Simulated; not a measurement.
# A Ga vacancy in wurtzite GaN, 95 atoms, charge 0, part 3 of 4

PAW. The steps go on from the part before.

### Step 4. The band

File in.yaml:

```yaml
crystal:
  lattice:
    - [9.548238, 0.000000, 0.000000]
    - [0.000000, 11.025355, 0.000000]
    - [0.000000, 0.000000, 10.371236]
  atoms:
    - { symbol: Ga, position: [0.166832, 0.083490, 0.249986] }
    - { symbol: Ga, position: [0.165935, 0.082992, 0.749964] }
    - { symbol: Ga, position: [0.999718, 0.333623, 0.250076] }
    - { symbol: Ga, position: [0.999590, 0.333184, 0.749803] }
    # ... 2 atom lines left out here ...
    - { symbol: Ga, position: [0.334178, 0.333733, 0.249178] }
    # ... 7 atom lines left out here ...
    - { symbol: Ga, position: [0.665647, 0.333587, 0.249772] }
    # ... 1 atom line left out here ...
    - { symbol: Ga, position: [0.499849, 0.582067, 0.249361] }
    - { symbol: Ga, position: [0.499699, 0.584820, 0.748014] }
    # ... 8 atom lines left out here ...
    - { symbol: Ga, position: [0.334824, 0.165637, 0.500838] }
    # ... 1 atom line left out here ...
    - { symbol: Ga, position: [0.166780, 0.418554, 0.501075] }
    # ... 29 atom lines left out here ...
    - { symbol: N, position: [0.499619, 0.416506, 0.706302], spin: 0.25 }
    # ... 18 atom lines left out here ...
    - { symbol: N, position: [0.317471, 0.325392, 0.432599], spin: 0.25 }
    # ... 7 atom lines left out here ...
    - { symbol: N, position: [0.681296, 0.325561, 0.432773], spin: 0.25 }
    # ... 1 atom line left out here ...
    - { symbol: N, position: [0.499477, 0.598787, 0.432499], spin: 0.25 }
    # ... 7 atom lines left out here ...
  symmetry: { detect: false }
kpoints:
  mp_grid: { grid: [1, 1, 1], shift: [0.25, 0.25, 0.25] }
hamiltonian:
  xc: pbesol
magnetization:
  spin_polarized: true
scf:
  occupations: { method: fermi_dirac, width: 0.01 }
neb:
  images: 5
  f_tol: 0.06
  max_iterations: 90
  relax_end_points: true
  final_atoms:
    - { symbol: Ga, position: [0.166832, 0.083490, 0.249986] }
    - { symbol: Ga, position: [0.165935, 0.082992, 0.749964] }
    - { symbol: Ga, position: [0.999718, 0.333623, 0.250076] }
    - { symbol: Ga, position: [0.999590, 0.333184, 0.749803] }
    # ... 2 atom lines left out here ...
    - { symbol: Ga, position: [0.334178, 0.333733, 0.249178] }
    # ... 7 atom lines left out here ...
    - { symbol: Ga, position: [0.665647, 0.333587, 0.249772] }
    # ... 1 atom line left out here ...
    - { symbol: Ga, position: [0.500000, 0.416670, 0.499850] }
    - { symbol: Ga, position: [0.499699, 0.584820, 0.748014] }
    # ... 8 atom lines left out here ...
    - { symbol: Ga, position: [0.334824, 0.165637, 0.500838] }
    # ... 1 atom line left out here ...
    - { symbol: Ga, position: [0.166780, 0.418554, 0.501075] }
    # ... 29 atom lines left out here ...
    - { symbol: N, position: [0.499619, 0.416506, 0.706302], spin: 0.25 }
    # ... 18 atom lines left out here ...
    - { symbol: N, position: [0.317471, 0.325392, 0.432599], spin: 0.25 }
    # ... 7 atom lines left out here ...
    - { symbol: N, position: [0.681296, 0.325561, 0.432773], spin: 0.25 }
    # ... 1 atom line left out here ...
    - { symbol: N, position: [0.499477, 0.598787, 0.432499], spin: 0.25 }
    # ... 7 atom lines left out here ...
```

Run with:

```bash
$ dft run in.yaml --threads 4 --pin off --max-ram 42750MiB --runs-dir r --events-out ev --progress --plain --backend cuda --devices 0, --max-vram 37GiB
```

Log:

```text
Pseudopotentials: kind: paw
Functional definition: PBEsol
  exchange = pbesol_x
  correlation = pbesol_c
parallel-image band execution: 3 concurrent image workers
NEB image 0
Crystal: 95 atoms, lattice volume = 1091.808 Å³
Basis set: ecut = 420 eV, 21341 PW (Γ), exchange–correlation on 128×150×144 points (8 copies of the dense FFT grid, shifted against one another)
Bands: 521, of which v1, the nominal top of the filled ones, is band 426 counted from 1 (425 counted from 0)
Symmetry: 1 space group operations
k-points: 1
Non-local potential: Ga, projectors of the file, l = 0: 2, l = 1: 2, l = 2: 3, l = 3: 1
Non-local potential: N, projectors of the file, l = 0: 2, l = 1: 2, l = 2: 1
PAW form: soft (Blöchl's): semilocal exchange-correlation on the pseudo side does not see the compensation charge
PAW frozen core: Ga, regenerated for the run's functional, and the local potential with it (the file was generated under x = pbe(κ = 0.804, μ = 0.2195149727645171), c = pbe(β = 0.06672455060314922))
PAW frozen core: N, regenerated for the run's functional, and the local potential with it (the file was generated under x = pbe(κ = 0.804, μ = 0.2195149727645171), c = pbe(β = 0.06672455060314922))
PAW one-centre angular grid: Ga, 590 points (default); XC on 64 Gauss nodes
PAW one-centre angular grid: N, 110 points (default); XC on 64 Gauss nodes
Initial density: superposition of atomic densities (chi_scale 0.1, normalization cell, long waves kept (reshape's long-wave potential 0.19 eV rms))
Starting moments: Σ|m| = 1 μB on 4 of 95 sites
Initial wavefunctions: pseudopotential atomic-orbital guess
Functional: x = pbesol(κ = 0.804, μ = 0.12345679012345678), c = pbesol(β = 0.046)
SCF iter   1: F=—  HF=-194172.050474 eV  |F-HF|=—  |Δ(HF+E_count)|=         —  Δρ=4.87e-2 (↑4.86e-2 ↓4.87e-2)  dr2=9.60e1  dr2_m=6.98e-1  M=2.672 μB ∫|m|=2.724 μB  β_m=1.00  ethr=3.10e-3  ⟨swp⟩=6.0  Hψ=3592  notcnv=0
preconditioner: auto → Resta (q_TF=auto, 2.617 Å⁻¹)  ε∞=4.8  [insulator: Δε(μ)=0.033 eV  Ē_g=16.750 eV  σ=0.010 eV  W_gap=0.67  n_scr=330 (ndim 8)  ℏωp=32.8 eV  f_vac=0.003  D(μ)=27.44/eV (n_scr^D=174)  ε∞_Penn≈4.8]
spin=Collinear: Resta preconditioning applied to the charge; magnetization (m = ρ↑ − ρ↓) channel mixes plain (no charge-response kernel on spin).
[... 14 lines of SCF cycles left out ...]
SCF iter  14: F=—  HF=-194145.941105 eV  |F-HF|=—  |Δ(HF+E_count)|=   2.03e-7  Δρ=2.12e-6 (↑1.72e-6 ↓2.12e-6)  dr2=1.88e-7  dr2_m=3.70e-9  M=3.000 μB ∫|m|=3.325 μB  β_m=0.75  ethr=6.76e-11  ⟨swp⟩=2.5  Hψ=1626  notcnv=0  defer=181
SCF iter  15: F=-194145.941105 eV  HF=-194145.941105 eV  |F-HF|=1.71e-8  |Δ(HF+E_count)|=   1.60e-9  Δρ=1.04e-6 (↑6.70e-7 ↓1.04e-6)  dr2=3.73e-8  dr2_m=1.22e-9  M=3.000 μB ∫|m|=3.325 μB  ethr=1.18e-11  ⟨swp⟩=3.5  Hψ=2751  notcnv=0
SCF 1 converged in 15 iterations: F = -194145.941105 eV  dr2 = 3.73e-8
NSCF: frozen V_eff on 1 k-points
NEB image 6
[... 3 lines left out ...]
spin=Collinear: Resta preconditioning applied to the charge; magnetization (m = ρ↑ − ρ↓) channel mixes plain (no charge-response kernel on spin).
[... 3 lines left out ...]
spin-set hold released at iteration 13 (site moments contracting): the magnetisation degrees of freedom join the quasi-Newton model from the next iteration; the mixer history was flushed
NSCF: frozen V_eff on 1 k-points
NEB end point (image 0): max|allowed force component| = 1.947e-2 eV/Å (the criterion of neb.relax_end_points is 1.200e-2)
NEB end point (image 6): max|allowed force component| = 2.578e0 eV/Å (the criterion of neb.relax_end_points is 1.200e-2)
NEB image 0, for its relaxation
[... 1 line left out ...]
Starting moments: Σ|m| = 1 μB on 4 of 95 sites; this step starts from the density that it was given
[... 1 line left out ...]
[... from here the SCF cycle lines were not kept, up to the last twenty ...]
[... 1 line left out ...]
spin=Collinear: Resta preconditioning applied to the charge; magnetization (m = ρ↑ − ρ↓) channel mixes plain (no charge-response kernel on spin).
NEB image 0, for its relaxation
[... 1 line left out ...]
spin=Collinear: Resta preconditioning applied to the charge; magnetization (m = ρ↑ − ρ↓) channel mixes plain (no charge-response kernel on spin).
NEB image 0
[... 1 line left out ...]
spin=Collinear: Resta preconditioning applied to the charge; magnetization (m = ρ↑ − ρ↓) channel mixes plain (no charge-response kernel on spin).
NSCF: frozen V_eff on 1 k-points
NEB end point (image 0): relaxed in 8 SCF iterations, 0.000123 eV lower, largest move of an atom 0.003 Å; moment 3.000 (absolute 3.329) to 3.000 (absolute 3.329) μB; not tested for a saddle point
NEB image 6, for its relaxation
[... 1 line left out ...]
spin=Collinear: Resta preconditioning applied to the charge; magnetization (m = ρ↑ − ρ↓) channel mixes plain (no charge-response kernel on spin).
NEB image 6, for its relaxation
[... 1 line left out ...]
spin=Collinear: Resta preconditioning applied to the charge; magnetization (m = ρ↑ − ρ↓) channel mixes plain (no charge-response kernel on spin).
NEB image 6, for its relaxation
[... 1 line left out ...]
spin=Collinear: Resta preconditioning applied to the charge; magnetization (m = ρ↑ − ρ↓) channel mixes plain (no charge-response kernel on spin).
NEB image 6, for its relaxation
[... 1 line left out ...]
spin=Collinear: Resta preconditioning applied to the charge; magnetization (m = ρ↑ − ρ↓) channel mixes plain (no charge-response kernel on spin).
NEB image 6, for its relaxation
[... 1 line left out ...]
spin=Collinear: Resta preconditioning applied to the charge; magnetization (m = ρ↑ − ρ↓) channel mixes plain (no charge-response kernel on spin).
NEB image 6, for its relaxation
[... 1 line left out ...]
spin=Collinear: Resta preconditioning applied to the charge; magnetization (m = ρ↑ − ρ↓) channel mixes plain (no charge-response kernel on spin).
NEB image 6
[... 1 line left out ...]
spin=Collinear: Resta preconditioning applied to the charge; magnetization (m = ρ↑ − ρ↓) channel mixes plain (no charge-response kernel on spin).
NSCF: frozen V_eff on 1 k-points
NEB end point (image 6): relaxed in 46 SCF iterations, 1.599101 eV lower, largest move of an atom 0.302 Å; moment 3.000 (absolute 3.302) to 3.000 (absolute 3.328) μB; not tested for a saddle point
NEB image 5
[... 1 line left out ...]
spin=Collinear: Resta preconditioning applied to the charge; magnetization (m = ρ↑ − ρ↓) channel mixes plain (no charge-response kernel on spin).
NEB image 1
[... 1 line left out ...]
spin=Collinear: Resta preconditioning applied to the charge; magnetization (m = ρ↑ − ρ↓) channel mixes plain (no charge-response kernel on spin).
NEB image 4
[... 1 line left out ...]
spin=Collinear: Resta preconditioning applied to the charge; magnetization (m = ρ↑ − ρ↓) channel mixes plain (no charge-response kernel on spin).
NEB image 2
[... 1 line left out ...]
spin=Collinear: Resta preconditioning applied to the charge; magnetization (m = ρ↑ − ρ↓) channel mixes plain (no charge-response kernel on spin).
NEB image 3
[... 1 line left out ...]
spin=Collinear: Resta preconditioning applied to the charge; magnetization (m = ρ↑ − ρ↓) channel mixes plain (no charge-response kernel on spin).
NEB iter   1: max|band force component| = 4.482e1 eV/Å  barrier→ = 12.4151 eV  barrier← = 12.4137 eV  Δτ_max = 0.1710 Å  (111 SCF iters)
[... from here on, the SCF cycles and remarks between the steps are left out, and one step in 2 is shown ...]
NEB iter   2: max|band force component| = 1.275e1 eV/Å  barrier→ = 4.5095 eV  barrier← = 4.5081 eV  Δτ_max = 0.1365 Å  (62 SCF iters)
NEB iter   4: max|band force component| = 2.884e0 eV/Å  barrier→ = 2.6833 eV  barrier← = 2.6819 eV  Δτ_max = 0.0355 Å  (52 SCF iters)
NEB iter   6: max|band force component| = 1.313e0 eV/Å  barrier→ = 2.5911 eV  barrier← = 2.5897 eV  CI = image 2  Δτ_max = 0.1989 Å  (46 SCF iters)
NEB iter   8: max|band force component| = 1.827e0 eV/Å  barrier→ = 2.8334 eV  barrier← = 2.8320 eV  CI = image 2  Δτ_max = 0.0667 Å  (51 SCF iters)
NEB iter  10: max|band force component| = 1.219e-1 eV/Å  barrier→ = 2.8246 eV  barrier← = 2.8231 eV  CI = image 2  Δτ_max = 0.0463 Å  (43 SCF iters)
NEB iter  12: max|band force component| = 1.438e-1 eV/Å  barrier→ = 2.8058 eV  barrier← = 2.8044 eV  CI = image 2  Δτ_max = 0.0695 Å  (41 SCF iters)
NEB iter  14: max|band force component| = 4.634e-2 eV/Å  barrier→ = 2.7887 eV  barrier← = 2.7873 eV  CI = image 2  Δτ_max = 0.0280 Å  (43 SCF iters)
NEB iter  16: max|band force component| = 1.946e-2 eV/Å  barrier→ = 2.7872 eV  barrier← = 2.7857 eV  CI = image 2  Δτ_max = 0.0000 Å  (39 SCF iters)
NEB iter  17: max|band force component| = 1.946e-2 eV/Å  barrier→ = 2.7872 eV  barrier← = 2.7857 eV  CI = image 2  Δτ_max = 0.0000 Å  (447 SCF iters)
  M     (μB):  +3.0000  +3.0000  +3.0000  +3.0000  +3.0000  +3.0000  +3.0000
  M_abs (μB):   3.3293   3.3309   3.3427   3.3217   3.3147   3.3353   3.3284
SCF converged after 8 iterations
Magnetization: 3.0000 μB (427.0000 up, 424.0000 down)
Absolute magnetization: 3.3427 μB (∫|ρ↑−ρ↓|, with the PAW one-centre terms)
Spin contamination: 0.0135 ħ² per cell (⟨S²⟩ above its minimum at these occupations)
Per-site moments (μB) at R_I (Å): [(0.00045041979539984394, 0.7973503649943968), (-6.155654131907545e-5, 0.7992115034604479), (0.00022724483536031137, 0.7991574731007259), (-0.00011178809165063503, 0.8003184721796732), (0.00019898792082190402, 0.7983317232081948), (5.504847430326487e-5, 0.8001381573868996), (0.0012879888299693598, 0.7799904569944004), (0.00250716313565345, 0.7853278436080543), (0. [...]
Free energy (F): -194143.154052 eV
Harris-Foulkes:  -194143.154052 eV  (|F-HF|=1.00e-8)
Internal energy: -194143.154052 eV  (E = F + TS)
E sigma→0 (E₀):  -194143.154052 eV
Entropy (-TS):   -0.000000 eV (-0.000 meV/atom)
Fermi energy:    9.442711 eV
--- Per-component energies (eV) ---
  E_band       = -517.560078
  E_kinetic    = 11718.456906
  E_local      = -93672.863584  (includes V_loc(G=0)·N_el)
  E_nonlocal   = 22395.909553
  E_hartree    = 42979.912079
  E_xc         = -6057.809915
  E_vxc        = -6362.967516  (∫ρ·V_xc dr)
  E_paw        = -97688.757320  (= ΣΔE_a)
  E_vpaw       = -20555.926391  (= ΣTr[D̂ρ^β])
  E_aug_tail   = 0.001840  (compensation charges beyond the density's cutoff)
  E_ewald      = -73859.912311
  E_core_change = 41.908701  (= ΣΔE_core)
  E_smearing   = -0.000000  (= −TS)
  E_closure    = 0.000000  (closes the sum)
  Σ components = -194143.154052   (vs F -194143.154052, Δ=0.00e0)
--- Forces (eV/Å), atoms counted from 1 ---
  atom   1  Ga    -0.00023670     0.00182780    -0.00290595
  atom   2  Ga     0.00145516     0.00331322     0.00317985
[... 4 atoms left out ...]
  atom   7  Ga    -0.00140028     0.00185455    -0.00408776
[... 7 atoms left out ...]
  atom  15  Ga     0.00457742     0.00028930    -0.00190571
[... 1 atom left out ...]
  atom  17  Ga     0.00609657     0.00565494     0.00223838
  atom  18  Ga     0.00097691    -0.00594573     0.00487680
[... 5 atoms left out ...]
  atom  24  Ga     0.00085401    -0.00208284     0.00639444
[... 2 atoms left out ...]
  atom  27  Ga    -0.00154426     0.00191629    -0.00163211
[... 1 atom left out ...]
  atom  29  Ga     0.00067329     0.00197879    -0.00462966
[... 6 atoms left out ...]
  atom  36  Ga    -0.00118795    -0.00343210    -0.00682184
[... 3 atoms left out ...]
  atom  40  Ga    -0.00044845     0.00173881    -0.00613508
[... 17 atoms left out ...]
  atom  58  N     -0.00546775     0.00078423    -0.00286657
  atom  59  N      0.00008297     0.00292786     0.00029804
  atom  60  N     -0.00188571     0.00196378    -0.00595598
[... 17 atoms left out ...]
  atom  78  N     -0.00306877     0.00000221     0.00260212
[... 7 atoms left out ...]
  atom  86  N     -0.00011477     0.00284756     0.00059935
[... 1 atom left out ...]
  atom  88  N     -0.00790721    -0.00632991    -0.00521899
[... 7 atoms left out ...]
  max |Σ_I F_I| component: 1.72e-5 eV/Å
--- Band table (eV) ---
[... 2 lines left out ...]
--- NEB band (7 images, 17 band iterations, 1241 SCF iterations, 112 more in tests of the images' electronic states and relaxations of end points) ---
  forward barrier  = 2.787177 eV
  backward barrier = 2.785749 eV
  lagrangian_above_aufbau_ev (what the smearing adds, to first order; not taken off the barriers): saddle image -0.000000 eV, end points -0.000000 and -0.000000 eV
  climbing image's point = a first-order saddle point (lowest curvatures found: -4.67 and 1.39 eV/Å²)
  energies are F+E_penalty+E_count in eV, relative to image 0
  image     s (Å)  Δ vs image 0  max|band force component| (eV/Å)     M (μB)  M_abs (μB)
      0    0.0000      0.000000                                 —    +3.0000      3.3293
      1    0.7921      1.227130                          1.946e-2    +3.0000      3.3309
  *   2    1.5843      2.787177                          7.907e-3    +3.0000      3.3427
      3    2.1596      2.152874                          1.769e-2    +3.0000      3.3217
      4    2.7349      1.353853                          7.134e-3    +3.0000      3.3147
      5    3.3100      0.674829                          2.325e-3    +3.0000      3.3353
      6    3.8851      0.001427                                 —    +3.0000      3.3284
  saddle-point geometry (image 2):
  cell:  # Å, volume = 1091.8082 Å³
    - [9.548238, 0.0, 0.0]
    - [0.0, 11.025355, 0.0]
    - [0.0, 0.0, 10.371236]
  atoms:
    - { symbol: Ga, position: [0.16419883099727234, 0.07741223511033238, 0.2498489314782269] }
    - { symbol: Ga, position: [0.16691774411331706, 0.08540449520001514, 0.7469210581124733] }
[... 4 atoms left out ...]
    - { symbol: Ga, position: [0.31864528290069927, 0.3170608934333621, 0.2390234946721395] }
[... 7 atoms left out ...]
    - { symbol: Ga, position: [0.6701027782464881, 0.32430576596213784, 0.24571714711303524] }
[... 2 atoms left out ...]
    - { symbol: Ga, position: [0.5003220201629387, 0.5882321245681649, 0.7480706179604101] }
[... 8 atoms left out ...]
    - { symbol: Ga, position: [0.33782381017721774, 0.17868537981100402, 0.49472794062585856] }
[... 1 atom left out ...]
    - { symbol: Ga, position: [0.1707593581258906, 0.41936584459701504, 0.49809858642791704] }
[... 29 atoms left out ...]
    - { symbol: N, position: [0.5007994213661606, 0.4199466850721364, 0.7093678513527022] }
[... 18 atoms left out ...]
    - { symbol: N, position: [0.3322711642767154, 0.34332584087648055, 0.42200360405237386] }
[... 7 atoms left out ...]
    - { symbol: N, position: [0.6809235070703274, 0.3290037779024922, 0.4299134735304447] }
[... 1 atom left out ...]
    - { symbol: N, position: [0.4993450490275206, 0.5976682859164435, 0.46121180680874646] }
[... 7 atoms left out; the next input holds them all, rounded ...]
```

Run time: 8.3 min. Hardware: 1 × NVIDIA H100 80GB HBM3 with 4 threads of AMD EPYC 7R13, shared host; peak host memory 4.1 GiB.

The converged band, image by image:

| image | path (Å) | energy (eV) | Ga17: x | y | z (Å) |
| --- | --- | --- | --- | --- | --- |
| 0 | 0.00 | 0.000 | 4.773 | 6.418 | 2.586 |
| 1 | 0.79 | 1.227 | 4.603 | 6.006 | 2.969 |
| 2 | 1.58 | 2.787 | 4.449 | 5.462 | 3.443 |
| 3 | 2.16 | 2.153 | 4.616 | 5.084 | 3.785 |
| 4 | 2.73 | 1.354 | 4.747 | 4.786 | 4.197 |
| 5 | 3.31 | 0.675 | 4.762 | 4.671 | 4.707 |
| 6 | 3.89 | 0.001 | 4.772 | 4.572 | 5.164 |

At the highest image the nearest atoms to Ga17 are N88 at 1.78 Å, N58 at 1.86 Å, N78 at 2.31 Å, Ga7 at 2.60 Å, N60 at 2.65 Å.

The barrier read from these images is 2.79 eV, at the single k point (¼, ¼, ¼) in a cell of 95 atoms. 

[end of part 3 of 4]
